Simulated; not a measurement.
# PrGa2Sb3: what a guessed cell relaxes into, part 3 of 3

Where does this trial cell of PrGa2Sb3 go when cell and atoms are let free?

DFT PBE, scalar-relativistic, plane waves, PAW; 4f electrons in the core of a trivalent norm-conserving potential.

**4. Relaxation on the finer mesh**

The end of the coarse run is made exact in the group found at a tolerance of 0.06 Å and reduced to its primitive cell.

input.yaml

```yaml
crystal:
  lattice:
    - [4.5392377969, 0.0, 0.0]
    - [0.0, 4.5392377969, 0.0]
    - [0.0, 0.0, 7.6845519633]
  atoms:
    - { symbol: Pr, position: [0.0, 0.0, 0.0] }
    - { symbol: Ga, position: [0.0, 0.5, 0.6847565005] }
    - { symbol: Ga, position: [0.5, 0.0, 0.3152434995] }
    - { symbol: Sb, position: [0.5, 0.5, 0.0] }
    - { symbol: Sb, position: [0.0, 0.5, 0.3241296549] }
    - { symbol: Sb, position: [0.5, 0.0, 0.6758703451] }
basis:
  ecutwfc: 660
kpoints:
  mp_grid: { grid: [8, 8, 6] }
hamiltonian:
  xc: pbe
  pseudopotentials:
    kind: paw
    paw: { Pr: "pseudopotentials/pbe/nc/lanthanide_3plus/Pr.nc.paw" }
scf:
  occupations: { method: gaussian, width: 0.1 }
output:
  forces: true
  stress: true
  eigenvalues: true
relax:
  adjacent_minimum: "off"
  f_tol: 0.01
  max_steps: 80
  cell: { stress_tol: 0.05 }
```

Run with:

```sh
$ dft run input.yaml --threads 1 --pin off --max-ram 2560MiB --backend cpu --events-out ev --progress --plain --runs-dir out
```

Output:

```text
Warning: RAYON_NUM_THREADS=1 ignored (pool sized by the plan → 1); use --threads N
Pr: read from a norm-conserving record beside PAW files; such a site has no one-centre terms, and under a hybrid no exact exchange with its core (scaled_semilocal), whatever hamiltonian.pseudopotentials.frozen_core_exchange says
Engine: dft, aarch64-unknown-linux-gnu
Pseudopotentials: kind: paw
Pseudopotential: Pr, nc, valence charge 11, recommended cutoff 653.07327 eV (normal), <dir>
Pseudopotential: Ga, paw, valence charge 13, recommended cutoff 420 eV (normal), Ga.paw
Pseudopotential: Sb, paw, valence charge 15, recommended cutoff 420 eV (normal), Sb.paw
Functional definition: PBE
  parameter kappa = 0.804
  parameter beta = 0.06672455060314922
  exchange = pbe_x(kappa = kappa, mu = beta*pi^2/3)
  correlation = pbe_c(beta = beta)
Crystal: 6 atoms, lattice volume = 158.338 Å³
Basis set: ecut = 660 eV, 6125 PW (Γ), exchange–correlation on 80×80×144 points (8 copies of the dense FFT grid, shifted against one another)
Bands: 50, of which v1, the nominal top of the filled ones, is band 41 counted from 1 (40 counted from 0)
Symmetry: 8 space group operations
Space group: P-4m2 (ITA 115), of the structure as read, at distance tolerance 5.4e-5 Å
k-points: 60 of 384 (time reversal used)
Non-local potential: Pr, projectors of the file, l = 0: 2, l = 1: 2, l = 2: 2, l = 3: 1
Non-local potential: Ga, projectors of the file, l = 0: 2, l = 1: 2, l = 2: 3, l = 3: 1
Non-local potential: Sb, projectors of the file, l = 0: 2, l = 1: 2, l = 2: 2, l = 3: 2
PAW form: soft (Blöchl's): semilocal exchange-correlation on the pseudo side does not see the compensation charge
PAW one-centre angular grid: Ga, 590 points (default); XC on 64 Gauss nodes
PAW one-centre angular grid: Sb, 590 points (default); XC on 64 Gauss nodes
Initial density: superposition of atomic densities (chi_scale 0.1, normalization cell, long waves kept (reshape's long-wave potential 0.06 eV rms))
Initial wavefunctions: pseudopotential atomic-orbital guess
Functional: x = pbe(κ = 0.804, μ = 0.2195149727645171), c = pbe(β = 0.06672455060314922)
SCF iter   1: F=—  HF=-28027.382532 eV  |F-HF|=—  |Δ(HF+E_count)|=         —  Δρ=4.79e-2  dr2=2.34e1  ethr=3.10e-3  ⟨swp⟩=6.7  Hψ=13208  notcnv=0
preconditioner: auto → Kerker (q_TF=auto, 2.445 Å⁻¹)  [metal: Δε(μ)=0.017 eV  Ē_g=10.935 eV  σ=0.100 eV  W_gap=0.10  n_scr=36 (ndim 8)  ℏωp=19.6 eV  f_vac=0.000  D(μ)=3.85/eV (n_scr^D=20)]
SCF iter   2: F=—  HF=-28024.839967 eV  |F-HF|=—  |Δ(HF+E_count)|=    2.54e0  Δρ=2.27e-2  dr2=6.02e0  ethr=3.10e-3  ⟨swp⟩=3.5  Hψ=5504  notcnv=0  defer=139
SCF iter   3: F=—  HF=-28023.971689 eV  |F-HF|=—  |Δ(HF+E_count)|=   8.68e-1  Δρ=6.96e-3  dr2=5.71e-1  ethr=3.10e-3  ⟨swp⟩=3.2  Hψ=4186  notcnv=0  defer=139
SCF iter   4: F=—  HF=-28023.901861 eV  |F-HF|=—  |Δ(HF+E_count)|=   6.98e-2  Δρ=4.09e-3  dr2=6.70e-2  ethr=6.96e-4  ⟨swp⟩=3.3  Hψ=5398  notcnv=0  defer=125
SCF iter   5: F=—  HF=-28023.876056 eV  |F-HF|=—  |Δ(HF+E_count)|=   2.58e-2  Δρ=2.24e-3  dr2=1.55e-2  ethr=8.18e-5  ⟨swp⟩=2.0  Hψ=4461  notcnv=0  defer=125
SCF iter   6: F=—  HF=-28023.874409 eV  |F-HF|=—  |Δ(HF+E_count)|=   1.65e-3  Δρ=5.40e-4  dr2=1.21e-3  ethr=1.89e-5  ⟨swp⟩=2.0  Hψ=3581  notcnv=0  defer=125
SCF iter   7: F=—  HF=-28023.874420 eV  |F-HF|=—  |Δ(HF+E_count)|=   1.08e-5  Δρ=1.99e-4  dr2=1.17e-4  ethr=1.48e-6  ⟨swp⟩=2.0  Hψ=4793  notcnv=0  defer=125
SCF iter   8: F=—  HF=-28023.874464 eV  |F-HF|=—  |Δ(HF+E_count)|=   4.38e-5  Δρ=5.42e-5  dr2=7.31e-6  ethr=1.43e-7  ⟨swp⟩=2.0  Hψ=3635  notcnv=0  defer=125
SCF iter   9: F=—  HF=-28023.874467 eV  |F-HF|=—  |Δ(HF+E_count)|=   3.44e-6  Δρ=2.22e-5  dr2=9.90e-7  ethr=8.92e-9  ⟨swp⟩=2.1  Hψ=5456  notcnv=0  defer=125
SCF iter  10: F=—  HF=-28023.874468 eV  |F-HF|=—  |Δ(HF+E_count)|=   3.29e-7  Δρ=6.88e-6  dr2=1.03e-7  ethr=1.21e-9  ⟨swp⟩=2.0  Hψ=5282  notcnv=0  defer=125
SCF iter  11: F=-28023.874468 eV  HF=-28023.874468 eV  |F-HF|=3.42e-9  |Δ(HF+E_count)|=   2.87e-8  Δρ=2.44e-6  dr2=1.92e-8  ethr=1.22e-10  ⟨swp⟩=12.6  Hψ=13989  notcnv=0
SCF 1 converged in 11 iterations: F = -28023.874468 eV  dr2 = 1.92e-8
relax step   1: F+E_penalty+E_count = -28023.87446776 eV  Δ(F+E_penalty+E_count) = +0.000e0 eV  max|allowed force component| = 7.741e-2 eV/Å  Δτ_max = 0.0000 Å  P = +0.159 GPa  Ω = 158.338 Å³  (11 SCF iters, dr2 threshold 1.00e-7 eV, accepted)
Crystal: 6 atoms, lattice volume = 158.576 Å³
Basis set: ecut = 660 eV, 6101 PW (Γ), exchange–correlation on 80×80×144 points (8 copies of the dense FFT grid, shifted against one another)
Initial density: handed on by an earlier stage of this run
Initial wavefunctions: those handed on with the density
iter 1 solved again at ethr=1.70e-6 eV; its pass at ethr=3.10e-3 eV (dr2=1.39e-3 eV) is discarded
SCF iter   1: F=—  HF=-28023.882608 eV  |F-HF|=—  |Δ(HF+E_count)|=         —  Δρ=7.30e-4  dr2=1.35e-3  ethr=1.70e-6  ⟨swp⟩=2.2  Hψ=16324  notcnv=0
preconditioner: auto → Kerker (q_TF=auto, 2.444 Å⁻¹)  [metal: Δε(μ)=0.020 eV  Ē_g=12.769 eV  σ=0.100 eV  W_gap=0.11  n_scr=38 (ndim 8)  ℏωp=20.9 eV  f_vac=0.002  D(μ)=3.36/eV (n_scr^D=16)]
SCF iter   2: F=—  HF=-28023.882397 eV  |F-HF|=—  |Δ(HF+E_count)|=   2.11e-4  Δρ=4.77e-4  dr2=6.14e-4  ethr=1.65e-6  ⟨swp⟩=1.0  Hψ=3000  notcnv=0
SCF iter   3: F=—  HF=-28023.882237 eV  |F-HF|=—  |Δ(HF+E_count)|=   1.60e-4  Δρ=7.03e-5  dr2=9.36e-6  ethr=7.48e-7  ⟨swp⟩=2.1  Hψ=4001  notcnv=0
SCF iter   4: F=—  HF=-28023.882236 eV  |F-HF|=—  |Δ(HF+E_count)|=   1.63e-6  Δρ=5.55e-5  dr2=4.66e-6  ethr=1.14e-8  ⟨swp⟩=2.1  Hψ=5318  notcnv=0
SCF iter   5: F=—  HF=-28023.882234 eV  |F-HF|=—  |Δ(HF+E_count)|=   1.70e-6  Δρ=1.53e-5  dr2=7.48e-7  ethr=5.68e-9  ⟨swp⟩=2.0  Hψ=4347  notcnv=0
SCF iter   6: F=-28023.882234 eV  HF=-28023.882234 eV  |F-HF|=1.66e-8  |Δ(HF+E_count)|=   4.95e-8  Δρ=5.76e-6  dr2=1.08e-7  ethr=7.32e-10  ⟨swp⟩=6.8  Hψ=13012  notcnv=0
SCF 2 converged in 6 iterations: F = -28023.882234 eV  dr2 = 1.08e-7
relax step   2: F+E_penalty+E_count = -28023.88223394 eV  Δ(F+E_penalty+E_count) = -7.766e-3 eV  max|allowed force component| = 2.456e-2 eV/Å  Δτ_max = 0.0051 Å  P = +0.016 GPa  Ω = 158.576 Å³  energy of the carried Pulay correction = -2.415e-6 eV  (6 SCF iters, dr2 threshold 6.00e-7 eV, accepted)
Crystal: 6 atoms, lattice volume = 158.565 Å³
Basis set: ecut = 660 eV, 6077 PW (Γ), exchange–correlation on 80×80×144 points (8 copies of the dense FFT grid, shifted against one another)
iter 1 solved again at ethr=3.41e-7 eV; its pass at ethr=3.10e-3 eV (dr2=2.79e-4 eV) is discarded
SCF iter   1: F=—  HF=-28023.882768 eV  |F-HF|=—  |Δ(HF+E_count)|=         —  Δρ=3.93e-4  dr2=2.94e-4  ethr=3.41e-7  ⟨swp⟩=3.1  Hψ=15203  notcnv=0
preconditioner: auto → Kerker (q_TF=auto, 2.444 Å⁻¹)  [metal: Δε(μ)=0.014 eV  Ē_g=12.771 eV  σ=0.100 eV  W_gap=0.08  n_scr=38 (ndim 8)  ℏωp=20.9 eV  f_vac=0.002  D(μ)=3.45/eV (n_scr^D=20)]
SCF iter   2: F=—  HF=-28023.882730 eV  |F-HF|=—  |Δ(HF+E_count)|=   3.81e-5  Δρ=2.28e-4  dr2=1.11e-4  ethr=3.41e-7  ⟨swp⟩=1.0  Hψ=3000  notcnv=0
SCF iter   3: F=—  HF=-28023.882709 eV  |F-HF|=—  |Δ(HF+E_count)|=   2.09e-5  Δρ=3.82e-5  dr2=3.73e-6  ethr=1.36e-7  ⟨swp⟩=3.0  Hψ=5179  notcnv=0
SCF iter   4: F=—  HF=-28023.882704 eV  |F-HF|=—  |Δ(HF+E_count)|=   5.21e-6  Δρ=2.37e-5  dr2=9.72e-7  ethr=4.54e-9  ⟨swp⟩=2.0  Hψ=4260  notcnv=0
SCF iter   5: F=—  HF=-28023.882703 eV  |F-HF|=—  |Δ(HF+E_count)|=   5.10e-7  Δρ=8.45e-6  dr2=2.43e-7  ethr=1.18e-9  ⟨swp⟩=2.0  Hψ=4357  notcnv=0
SCF iter   6: F=-28023.882703 eV  HF=-28023.882703 eV  |F-HF|=2.01e-8  |Δ(HF+E_count)|=   8.93e-9  Δρ=3.58e-6  dr2=5.77e-8  ethr=9.34e-11  ⟨swp⟩=6.1  Hψ=13156  notcnv=0
SCF 3 converged in 6 iterations: F = -28023.882703 eV  dr2 = 5.77e-8
relax step   3: F+E_penalty+E_count = -28023.88270341 eV  Δ(F+E_penalty+E_count) = -4.695e-4 eV  max|allowed force component| = 7.190e-3 eV/Å  Δτ_max = 0.0081 Å  P = +0.046 GPa  Ω = 158.565 Å³  energy of the carried Pulay correction = -2.305e-6 eV  (6 SCF iters, dr2 threshold 7.66e-8 eV, accepted)
Crystal: 6 atoms, lattice volume = 158.779 Å³
iter 1 solved again at ethr=1.43e-7 eV; its pass at ethr=3.10e-3 eV (dr2=1.17e-4 eV) is discarded
SCF iter   1: F=—  HF=-28023.882745 eV  |F-HF|=—  |Δ(HF+E_count)|=         —  Δρ=1.29e-4  dr2=1.23e-4  ethr=1.43e-7  ⟨swp⟩=2.0  Hψ=13047  notcnv=0
preconditioner: auto → Kerker (q_TF=auto, 2.444 Å⁻¹)  [metal: Δε(μ)=0.005 eV  Ē_g=12.770 eV  σ=0.100 eV  W_gap=0.03  n_scr=38 (ndim 8)  ℏωp=20.8 eV  f_vac=0.002  D(μ)=3.48/eV (n_scr^D=20)]
SCF iter   2: F=—  HF=-28023.882732 eV  |F-HF|=—  |Δ(HF+E_count)|=   1.25e-5  Δρ=7.72e-5  dr2=5.17e-5  ethr=1.43e-7  ⟨swp⟩=1.1  Hψ=3003  notcnv=0
SCF iter   3: F=—  HF=-28023.882725 eV  |F-HF|=—  |Δ(HF+E_count)|=   7.12e-6  Δρ=1.91e-5  dr2=1.37e-6  ethr=6.30e-8  ⟨swp⟩=2.0  Hψ=3380  notcnv=0
SCF iter   4: F=—  HF=-28023.882722 eV  |F-HF|=—  |Δ(HF+E_count)|=   3.61e-6  Δρ=1.27e-5  dr2=4.43e-7  ethr=1.67e-9  ⟨swp⟩=2.0  Hψ=4446  notcnv=0
SCF iter   5: F=—  HF=-28023.882721 eV  |F-HF|=—  |Δ(HF+E_count)|=   1.69e-7  Δρ=4.95e-6  dr2=1.18e-7  ethr=5.40e-10  ⟨swp⟩=2.1  Hψ=4076  notcnv=0
SCF iter   6: F=-28023.882721 eV  HF=-28023.882721 eV  |F-HF|=2.18e-11  |Δ(HF+E_count)|=   4.82e-9  Δρ=2.08e-6  dr2=1.11e-8  ethr=1.42e-11  ⟨swp⟩=4.0  Hψ=14212  notcnv=0
the search or the solves at the SCF's close seem to have found levels that the self-consistency loop had missed (the run counts 1). By its estimate they hold under 1e-12 electrons; where the run keeps them, the occupations were computed again with them
SCF 4 converged in 6 iterations: F = -28023.882721 eV  dr2 = 1.11e-8
relax step   4: F+E_penalty+E_count = -28023.88272143 eV  Δ(F+E_penalty+E_count) = -1.802e-5 eV  max|allowed force component| = 4.570e-3 eV/Å  Δτ_max = 0.0017 Å  P = -0.030 GPa  Ω = 158.779 Å³  energy of the carried Pulay correction = -4.463e-6 eV  (6 SCF iters, dr2 threshold 1.16e-8 eV, accepted)
Initial wavefunctions: pseudopotential atomic-orbital guess (no wavefunctions were taken with the density)
iter 1 solved again at ethr=3.62e-7 eV; its pass at ethr=3.10e-3 eV (dr2=2.97e-4 eV) is discarded
SCF iter   1: F=—  HF=-28023.882722 eV  |F-HF|=—  |Δ(HF+E_count)|=         —  Δρ=6.02e-6  dr2=2.47e-8  ethr=3.62e-7  ⟨swp⟩=3.0  Hψ=19772  notcnv=0
eigensolver tolerance schedule: the retry pair's looser diagonalisation over-reported the residual by 12036.90 of it (diagonalisation noise at an unbounded share of the residual, at the tolerance the schedule requests for it); recorded, not acted on — ethr = c·dr2/N_el stays at c = 1.0e-1
preconditioner: auto → Kerker (q_TF=auto, 2.444 Å⁻¹)  [metal: Δε(μ)=0.005 eV  Ē_g=12.769 eV  σ=0.100 eV  W_gap=0.03  n_scr=38 (ndim 8)  ℏωp=20.8 eV  f_vac=0.002  D(μ)=3.48/eV (n_scr^D=20)]
SCF iter   2: F=—  HF=-28023.882726 eV  |F-HF|=—  |Δ(HF+E_count)|=   3.91e-6  Δρ=3.35e-6  dr2=1.04e-8  ethr=3.01e-11  ⟨swp⟩=3.8  Hψ=8693  notcnv=0
SCF iter   3: F=—  HF=-28023.882726 eV  |F-HF|=—  |Δ(HF+E_count)|=   1.24e-8  Δρ=2.30e-6  dr2=6.32e-9  ethr=1.27e-11  ⟨swp⟩=2.0  Hψ=5338  notcnv=0
SCF iter   4: F=—  HF=-28023.882726 eV  |F-HF|=—  |Δ(HF+E_count)|=   1.77e-8  Δρ=1.24e-6  dr2=1.82e-9  ethr=7.71e-12  ⟨swp⟩=2.0  Hψ=5407  notcnv=0
SCF iter   5: F=—  HF=-28023.882726 eV  |F-HF|=—  |Δ(HF+E_count)|=  5.46e-11  Δρ=6.98e-7  dr2=4.76e-10  ethr=2.22e-12  ⟨swp⟩=2.0  Hψ=4755  notcnv=0
SCF iter   6: F=—  HF=-28023.882726 eV  |F-HF|=—  |Δ(HF+E_count)|=  1.49e-10  Δρ=3.79e-7  dr2=1.20e-10  ethr=1.00e-12  ⟨swp⟩=2.9  Hψ=5859  notcnv=0
SCF iter   7: F=-28023.882726 eV  HF=-28023.882726 eV  |F-HF|=2.18e-11  |Δ(HF+E_count)|=  8.37e-11  Δρ=1.67e-7  dr2=2.43e-11  ethr=1.00e-12  ⟨swp⟩=5.2  Hψ=11334  notcnv=0
SCF 5 converged in 7 iterations: F = -28023.882726 eV  dr2 = 2.43e-11
relax step   5: F+E_penalty+E_count = -28023.88272630 eV  Δ(F+E_penalty+E_count) = -4.876e-6 eV  max|allowed force component| = 4.557e-3 eV/Å  Δτ_max = 0.0000 Å  P = -0.030 GPa  Ω = 158.779 Å³  stress off target by 3.64e-2 GPa  SCF on the basis re-selected at this cell (its energy is not comparable with the rows above)  (7 SCF iters)
basis re-selected at this cell: Δ(F+E_penalty+E_count) = -4.876e-6 eV, ΔP = +0.000 GPa vs the last step (what re-selecting the basis moved, of the pressure what is left beyond the Pulay correction that the steps carried, after the strain that the cell walked since its last selection, with what the two solves' SCF thresholds leave and, on support functions, any second-order correction that the steps lacked; it is no measure of the basis error at this ecutwfc). This SCF's stress stands 3.64e-2 GPa from its target on what of the cell is left free (relax.cell.stress_tol is 5.00e-2 GPa) and its largest allowed force component is 4.56e-3 eV/Å (relax.f_tol is 1.00e-2 eV/Å): within both
SCF converged after 7 iterations
Free energy (F): -28023.882726 eV
Harris-Foulkes:  -28023.882726 eV  (|F-HF|=2.18e-11)
Internal energy: -28023.865330 eV  (E = F + TS)
E sigma→0 (E₀):  -28023.874028 eV
Entropy (-TS):   -0.017396 eV (-2.899 meV/atom)
Fermi energy:    10.373560 eV
--- Per-component energies (eV) ---
  E_band       = -602.046994
  E_kinetic    = 1083.214584
  E_local      = -8831.056367  (includes V_loc(G=0)·N_el)
  E_nonlocal   = 1994.068423
  E_hartree    = 4013.899724
  E_xc         = -787.709602
  E_vxc        = -579.868358  (∫ρ·V_xc dr)
  E_paw        = -17697.922259  (= ΣΔE_a)
  E_vpaw       = -2296.205025  (= ΣTr[D̂ρ^β])
  E_aug_tail   = -0.000004  (compensation charges beyond the density's cutoff)
  E_ewald      = -7798.359830
  E_smearing   = -0.017396  (= −TS)
  E_closure    = 0.000000  (closes the sum)
  Σ components = -28023.882726   (vs F -28023.882726, Δ=0.00e0)
--- Forces (eV/Å), atoms counted from 1 ---
  atom   1  Pr    -0.00000000     0.00000000     0.00000000
  atom   2  Ga     0.00000000     0.00000000     0.00300451
  atom   3  Ga    -0.00000000     0.00000000    -0.00300451
  atom   4  Sb     0.00000000    -0.00000000    -0.00000000
  atom   5  Sb    -0.00000000     0.00000000    -0.00455652
  atom   6  Sb     0.00000000    -0.00000000     0.00455652
  max |Σ_I F_I| component: 9.71e-17 eV/Å
--- Stress (GPa, compression-positive) ---
       -0.026860       0.000000       0.000000
        0.000000      -0.026860      -0.000000
        0.000000      -0.000000      -0.036399
  P = ⅓ Tr σ = -0.0300 GPa (-0.300 kbar)
--- Band table (eV; the first three rows and the last of 60) ---
  k-point 0: bands = ["-26.1082", "-18.6482", "-18.6080", "-18.6080", "-18.5288", "-18.5043", "-18.4817", "-18.4803", "-18.4680", "-18.4680", "-18.4474", "-18.4457", "-18.4425", "-18.4425", "-18.4315", "-18.4296", "-8.1401", "-8.1083", "-8.1083", "-4.4058", "-4.3871", "-4.3818", "-4.3778", "-4.3745", "-4.3741", "-4.3696", "-4.3696", "-4.3624", "-4.3624", "-0.8842", "1.2333", "1.3886", "5.2072", "6.8957", "7.8029", "7.8029", "8.3506", "8.4403", "8.7712", "8.7712", "9.6680", "10.3877", "10.3877", "11.8938", "12.8310", "13.1723", "13.4479", "13.4479", "13.7351", "14.6294"]
  k-point 1: bands = ["-26.1082", "-18.6482", "-18.6080", "-18.6080", "-18.5288", "-18.5042", "-18.4820", "-18.4801", "-18.4679", "-18.4679", "-18.4476", "-18.4456", "-18.4426", "-18.4426", "-18.4315", "-18.4297", "-8.1404", "-8.1083", "-8.1083", "-4.4056", "-4.3868", "-4.3818", "-4.3778", "-4.3757", "-4.3732", "-4.3701", "-4.3701", "-4.3618", "-4.3618", "-0.8178", "0.7240", "1.8967", "5.2790", "6.6574", "7.8101", "7.8184", "7.8184", "8.6800", "8.6800", "8.8545", "10.2303", "10.5785", "10.5785", "11.8943", "12.8141", "13.1611", "13.2397", "13.2397", "13.3538", "14.0241"]
  k-point 2: bands = ["-26.1082", "-18.6482", "-18.6080", "-18.6080", "-18.5287", "-18.5040", "-18.4826", "-18.4798", "-18.4678", "-18.4678", "-18.4478", "-18.4454", "-18.4427", "-18.4427", "-18.4314", "-18.4297", "-8.1410", "-8.1083", "-8.1083", "-4.4053", "-4.3859", "-4.3818", "-4.3778", "-4.3771", "-4.3726", "-4.3711", "-4.3711", "-4.3607", "-4.3607", "-0.6276", "0.2099", "2.3629", "5.4803", "6.3018", "7.0673", "7.8551", "7.8551", "8.5210", "8.5210", "9.7146", "10.9957", "10.9957", "11.0963", "11.8955", "12.0212", "12.8195", "12.8195", "12.8598", "12.9238", "14.1647"]
  k-point 59: bands = ["-26.1002", "-18.6485", "-18.6052", "-18.6052", "-18.5251", "-18.5029", "-18.4813", "-18.4813", "-18.4700", "-18.4669", "-18.4480", "-18.4480", "-18.4461", "-18.4397", "-18.4274", "-18.4274", "-8.2302", "-8.2302", "-8.0937", "-4.4065", "-4.4065", "-4.3776", "-4.3776", "-4.3767", "-4.3712", "-4.3652", "-4.3652", "-4.3642", "-4.3627", "0.8713", "1.4627", "1.4627", "4.8236", "4.8236", "5.6492", "6.5875", "7.1685", "8.1399", "8.1399", "8.7223", "9.2576", "9.2576", "10.4795", "13.0723", "13.3504", "14.1308", "15.0963", "15.0963", "15.1572", "15.4061"]
--- Relaxed structure (4 steps of the walk, 4 accepted, 1 SCFs on fresh bases) ---
  F+E_penalty+E_count = -28023.88272630 eV   max|allowed force component| = 4.557e-3 eV/Å   (the final SCF, on the basis selected at the relaxed cell)
  cell:  # Å, volume = 158.7790 Å³
    - [4.514716584333014, -3.91363516395331e-34, -3.7690706216527724e-18]
    - [-3.91363516395331e-34, 4.514716584333014, -8.079762919129414e-34]
    - [-6.3807230071133165e-18, -1.3678366452975301e-33, 7.789904618612944]
  atoms:
    - { symbol: Pr, position: [1.7523849292841098e-33, -4.5964194866468486e-35, -4.385912697023798e-35] }
    - { symbol: Ga, position: [5.802961699664248e-20, 0.5, 0.6835215093406032] }
    - { symbol: Ga, position: [0.5, 3.8892780271627133e-35, 0.31647849065939676] }
    - { symbol: Sb, position: [0.5, 0.5, 1.4444474582904269e-34] }
    - { symbol: Sb, position: [7.42625741539149e-20, 0.5, 0.3225491925895312] }
    - { symbol: Sb, position: [0.5, 2.0860673054781826e-34, 0.6774508074104687] }
```

Wall time 8 min (1 thread of Arm Neoverse V1, shared host); peak memory 0.89 GiB.

Relaxation path:

```csv
step,E - E(step 1) (eV/cell),largest force component (eV/Å),pressure (GPa),volume (Å³)
1,0.0000,0.0774,0.16,158.34
2,-0.0078,0.0246,0.02,158.58
3,-0.0082,0.0072,0.05,158.57
4,-0.0083,0.0046,-0.03,158.78
5,-0.0083,0.0046,-0.03,158.78
```

Step 1 is the start. Step 5 repeats the geometry before it on a plane-wave basis chosen anew for that cell, so its energy need not be comparable with the rows above.

|  | before | after | change |
| --- | --- | --- | --- |
| a (Å) | 4.539 | 4.515 | -0.5 % |
| b (Å) | 4.539 | 4.515 | -0.5 % |
| c (Å) | 7.685 | 7.790 | +1.4 % |
| volume (Å³/atom) | 26.39 | 26.46 | +0.3 % |
| shortest distance (Å) | 2.771 | 2.812 | +1.5 % |
| space group (0.01 Å) | P-4m2 | P-4m2 | same |

The run keeps the 8 symmetry operations of the start, so it could not have lowered the symmetry.

**5. A further run, with the input changed**

input.yaml

```yaml
crystal:
  lattice:
    - [4.5147165843, 0.0, 0.0]
    - [0.0, 4.5147165843, 0.0]
    - [0.0, 0.0, 7.7899046186]
  atoms:
    - { symbol: PRx, position: [0.0, 0.0, 0.0] }
    - { symbol: Ga, position: [0.0, 0.5, 0.6835215093] }
    - { symbol: Ga, position: [0.5, 0.0, 0.3164784907] }
    - { symbol: Sb, position: [0.5, 0.5, 0.0] }
    - { symbol: Sb, position: [0.0, 0.5, 0.3225491926] }
    - { symbol: Sb, position: [0.5, 0.0, 0.6774508074] }
basis:
  ecutwfc: 660
kpoints:
  mp_grid: { grid: [8, 8, 6] }
hamiltonian:
  xc: pbe
  pseudopotentials:
    kind: paw
    paw: { Pr: "pseudopotentials/pbe/nc/lanthanide_3plus/Pr.nc.paw" }
scf:
  occupations: { method: gaussian, width: 0.1 }
  max_iter: 80
output:
  forces: true
  eigenvalues: true
  stress: true
```

Run with:

```sh
$ dft run input.yaml --threads 1 --pin off --max-ram 2560MiB --backend cpu --events-out ev --progress --plain --runs-dir out
```

Output:

```text
Error: YAML parse error: error: line 7 column 17: `PRx` is not an element symbol (H … Og, case-exact)
 --> <input>:7:17
  |
5 |     - [0.0, 0.0, 7.7899046186]
6 |   atoms:
7 |     - { symbol: PRx, position: [0.0, 0.0, 0.0] }
  |                 ^ `PRx` is not an element symbol (H … Og, case-exact)
8 |     - { symbol: Ga, position: [0.0, 0.5, 0.6835215093] }
9 |     - { symbol: Ga, position: [0.5, 0.0, 0.3164784907] }
  |
```

It took 0.02 s on 1 thread of Arm Neoverse V1, shared host; peak memory 0.02 GiB.

**6. Diagnosis**

The program refused the input before any cycle. Its message: «line 7 column 17: `PRx` is not an element symbol (H … Og, case-exact)»

One of the atoms is labelled with something that isn't a chemical symbol in the accepted spelling.

Remedy: mend the symbol.

**7. What came out**

The summary covers parts 1 to 3. Changes of volume or cell count from the first structure of part 1.

| quantity | value |
| --- | --- |
| symmetry at the end (tolerance 0.05 Å) | space group P-4m2 (No. 115) |
| conventional cell | a = 4.515 Å, b = 4.515 Å, c = 7.790 Å, α = 90.00°, β = 90.00°, γ = 90.00° |
| volume | 26.46 Å³/atom |
| energy over the elements | -0.30 eV/atom |
| gap on the mesh | none (metal) |

In words: The space group P-4m2 (No. 115) is kept, and the volume per atom grows by 2.4 % from the first guess. It lies below the elements, which doesn't yet make it stable: competing phases were not computed in this session. No finished test with a distortion of lower symmetry is shown, so the end may be a saddle point. Spin-orbit coupling is left out for Pr, Sb. The lanthanide's 4f electrons sit in the core of its potential, so it is trivalent by construction and shows no f bands or moments.
